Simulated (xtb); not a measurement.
# doublet ZnBN2H2F+ at 3 levels

We compute a comparison of 3 runs (GFN2-xTB, GFN0-xTB, GFN1-xTB) of doublet ZnBN2H2F+. 

The results are computed with xtb 6.7.1.

18 further runs of the same task are left out: 18 set aside as unsound or not needed.

**1. Starting point**

ZnBN2H2F+: 7 atoms, total charge +1, spin state doublet. As SMILES of the parent species, `FB1[NH][Zn][NH]1`. Geometry: a GFN2-xTB relaxation, a rough one for these elements and not checked as a minimum. That shape belongs to the parent species and isn't relaxed for this state.

Bond lengths: F1–B2 1.336 Å, B2–N3 1.422 Å, N3–Zn4 1.883 Å, B2–N5 1.422 Å, Zn4–N5 1.883 Å, N3–H6 1.007 Å, N5–H7 1.007 Å. Angles: F1–B2–N3 123.6°, F1–B2–N5 123.6°, N3–B2–N5 112.8°, B2–N3–Zn4 84.6°, N3–Zn4–N5 77.9°, B2–N5–Zn4 84.6°, B2–N3–H6 124.6°, Zn4–N3–H6 144.7°, B2–N5–H7 124.5°, Zn4–N5–H7 145.0°.

**2. Energy and forces at GFN2-xTB (run 1)**

Input file start.xyz:

```xyz
7
start
F     -0.281010     1.077320    -1.443290
B     -0.075130     0.288160    -0.384780
N      1.144360    -0.402820    -0.144150
Zn     0.272850    -1.042600     1.397000
N     -1.050800     0.049420     0.621080
H      1.827440    -0.619540    -0.851760
H     -1.837710     0.650060     0.805900
```

Launch:

```console
$ xtb start.xyz --json --grad -c 1 -u 1 | tee out.txt
```

Output:

```text
* xtb version 6.7.1
[...]
          :  # basis functions                  22          :
[...]
          :  # electrons                        23          :
[...]
          :  Hamiltonian                  GFN2-xTB          :
[...]
          :  net charge                          1          :
          :  unpaired electrons                  1          :
[...]
   *** convergence criteria satisfied after 16 iterations ***
[...]
         ::                     SUMMARY                     ::
         :::::::::::::::::::::::::::::::::::::::::::::::::::::
         :: total energy             -12.886705313091 Eh    ::
         :: gradient norm              0.063512713858 Eh/a0 ::
         :: HOMO-LUMO gap              2.246063998567 eV    ::
         ::.................................................::
         :: SCC energy               -12.979096593856 Eh    ::
         :: -> isotropic ES            0.211320909068 Eh    ::
         :: -> anisotropic ES         -0.006289258477 Eh    ::
         :: -> anisotropic XC          0.004401429793 Eh    ::
         :: -> dispersion             -0.003005376785 Eh    ::
         :: repulsion energy           0.092391280765 Eh    ::
         :: add. restraining           0.000000000000 Eh    ::
         :: total charge               1.000000000000 e     ::
         :::::::::::::::::::::::::::::::::::::::::::::::::::::
[...]
        12        1.0227           -0.6828056             -18.5801 (HOMO)
        13                         -0.6002643             -16.3340 (LUMO)
[...]
     #   Z          covCN         q      C6AA      α(0)
     1   9          0.722    -0.157    10.812     3.883
     2   5          3.174     0.453    15.012     6.462
     3   7          2.485    -0.168    24.683     7.378
     4  30          2.336     0.432   119.822    21.383
     5   7          2.485    -0.168    24.687     7.379
     6   1          0.860     0.304     0.702     1.313
     7   1          0.860     0.304     0.702     1.313
[...]
     #   Z sym  total        # sym  WBO       # sym  WBO       # sym  WBO
 ---------------------------------------------------------------------------
     1   9      1.269 --     2      1.116
     2   5      3.427 --     5      1.119     3      1.118     1      1.116
     3   7      3.381 --     2      1.118     6      0.877     4      0.773
                             5      0.546
     4  30      1.679 --     3      0.773     5      0.771
     5   7      3.381 --     2      1.119     7      0.877     4      0.771
                             3      0.546
     6   1      0.908 --     3      0.877
     7   1      0.908 --     5      0.877
 ---------------------------------------------------------------------------
[...]
molecular dipole:
                 x           y           z       tot (Debye)
 q only:        0.207      -0.796       1.064
   full:        0.294      -1.132       1.511       4.857
molecular quadrupole (traceless):
[...]
          | TOTAL ENERGY              -12.886705313091 Eh   |
          | GRADIENT NORM               0.063512713858 Eh/α |
          | HOMO-LUMO GAP               2.246063998567 eV   |
           -------------------------------------------------
[...]
```

Standard error:

```text
normal termination of xtb
```

Run time: 0.035 s. Hardware: 1 thread of Arm Neoverse N1, shared host.

**3. Energy and gradient at GFN0-xTB (run 2)**

Input file mol.xyz:

```xyz
7
start
F     -0.281010     1.077320    -1.443290
B     -0.075130     0.288160    -0.384780
N      1.144360    -0.402820    -0.144150
Zn     0.272850    -1.042600     1.397000
N     -1.050800     0.049420     0.621080
H      1.827440    -0.619540    -0.851760
H     -1.837710     0.650060     0.805900
```

Launch:

```console
$ xtb mol.xyz --gfn0 --grad --chrg 1 --uhf 1 --parallel 1 | tee mol.out
```

Output, shortened:

```text
* xtb version 6.7.1
[...]
[WARNING] Please study the warnings concerning your input carefully
-1- prog_main_parseArguments: The use of '--gfn0' is discouraged, please use '--gfn 0' next time
########################################################################
[...]
          :  # basis functions                  24          :
[...]
          :  # electrons                        23          :
[...]
 Zeroth order Hamiltonian       ...        0 min,  0.000 sec ( 15.667%)
[...]
         ::                     SUMMARY                     ::
         :::::::::::::::::::::::::::::::::::::::::::::::::::::
         :: total energy             -11.199522223900 Eh    ::
         :: gradient norm              0.057169305827 Eh/a0 ::
         :: HOMO-LUMO gap              2.714842943122 eV    ::
         ::.................................................::
         :: H0 energy                -12.718076247322 Eh    ::
         :: repulsion energy           0.116142213139 Eh    ::
         :: electrostat energy         1.429734192573 Eh    ::
         :: -> Gsolv                   0.000000000000 Eh    ::
         ::    -> Gsasa                0.000000000000 Eh    ::
         ::    -> Gshift               0.000000000000 Eh    ::
         :: dispersion energy         -0.001374047769 Eh    ::
         :: short-range corr.         -0.025948334521 Eh    ::
         :: add. restraining           0.000000000000 Eh    ::
         :: total charge               1.000000000000 e     ::
         :::::::::::::::::::::::::::::::::::::::::::::::::::::
[...]
        12        1.0175           -0.4305051             -11.7146 (HOMO)
        13                         -0.3307364              -8.9998 (LUMO)
[...]
          | TOTAL ENERGY              -11.199522223900 Eh   |
          | GRADIENT NORM               0.057169305827 Eh/α |
          | HOMO-LUMO GAP               2.714842943122 eV   |
           -------------------------------------------------
[...]
```

Standard error:

```text
normal termination of xtb
```

Run time: 0.026 s. Hardware: 1 thread of Arm Neoverse N1, shared host.

**4. Energy and forces at GFN1-xTB (run 3)**

Input file in.coord:

```
$coord angs
    -0.2810100     1.0773200    -1.4432900  F
    -0.0751300     0.2881600    -0.3847800  B
     1.1443600    -0.4028200    -0.1441500  N
     0.2728500    -1.0426000     1.3970000  Zn
    -1.0508000     0.0494200     0.6210800  N
     1.8274400    -0.6195400    -0.8517600  H
    -1.8377100     0.6500600     0.8059000  H
$end
```

Launch:

```console
$ xtb -c 1 --uhf 1 --gfn 1 --grad --parallel 1 -- in.coord > xtb.out
```

Output:

```text
* xtb version 6.7.1
[...]
          :  # basis functions                  24          :
[...]
          :  # electrons                        23          :
[...]
          :  Hamiltonian                  GFN1-xTB          :
[...]
          :  net charge                          1          :
          :  unpaired electrons                  1          :
[...]
   *** convergence criteria satisfied after 12 iterations ***
[...]
         ::                     SUMMARY                     ::
         :::::::::::::::::::::::::::::::::::::::::::::::::::::
         :: total energy             -14.348559532021 Eh    ::
         :: gradient norm              0.044511209719 Eh/a0 ::
         :: HOMO-LUMO gap              2.093526453866 eV    ::
         ::.................................................::
         :: SCC energy               -14.453033626518 Eh    ::
         :: -> electrostatic           0.145545318374 Eh    ::
         :: repulsion energy           0.106409323668 Eh    ::
         :: dispersion energy         -0.001935229171 Eh    ::
         :: halogen bond corr.         0.000000000000 Eh    ::
         :: add. restraining           0.000000000000 Eh    ::
         :: total charge               1.000000000024 e     ::
         :::::::::::::::::::::::::::::::::::::::::::::::::::::
[...]
        12        1.0000           -0.6380570             -17.3624 (HOMO)
        13                         -0.5611213             -15.2689 (LUMO)
[...]
     #   Z sym  total        # sym  WBO       # sym  WBO       # sym  WBO
 ---------------------------------------------------------------------------
     1   9      1.156 --     2      1.026
     2   5      3.310 --     5      1.085     3      1.083     1      1.026
     3   7      3.191 --     2      1.083     6      0.868     4      0.761
                             5      0.425
     4  30      1.696 --     3      0.761     5      0.759
     5   7      3.191 --     2      1.085     7      0.869     4      0.759
                             3      0.425
     6   1      0.915 --     3      0.868
     7   1      0.915 --     5      0.869
 ---------------------------------------------------------------------------
[...]
          | TOTAL ENERGY              -14.348559532021 Eh   |
          | GRADIENT NORM               0.044511209719 Eh/α |
          | HOMO-LUMO GAP               2.093526453866 eV   |
           -------------------------------------------------
[...]
```

Standard error:

```text
normal termination of xtb
```

It took 0.026 s on 1 thread of Arm Neoverse N1, shared host.

**5. The series**

| run | level | energy (Eh) | HOMO energy (eV) | LUMO energy (eV) | dispersion energy (kJ/mol) | wall time |
| --- | --- | --- | --- | --- | --- | --- |
| 1 | GFN2-xTB | -12.886705 | -18.58 | -16.33 | -7.89 | 0.035 s |
| 2 | GFN0-xTB | -11.199522 | -11.71 | -9.00 | -3.61 | 0.026 s |
| 3 | GFN1-xTB | -14.348560 | -17.36 | -15.27 | -5.08 | 0.026 s |

**6. What came out**

```
                          quantity         value
               run 3: total energy  -14.34856 Eh
run 3: HOMO energy (partly filled)     -17.36 eV
                run 3: LUMO energy     -15.27 eV
          run 3: dispersion energy  -5.08 kJ/mol
   run 3: largest force on an atom    1.632 eV/Å
```

Force-field and semi-empirical energies have zeros of their own, so their totals don't compare. All runs together took 0.087 s, the longest 0.035 s.
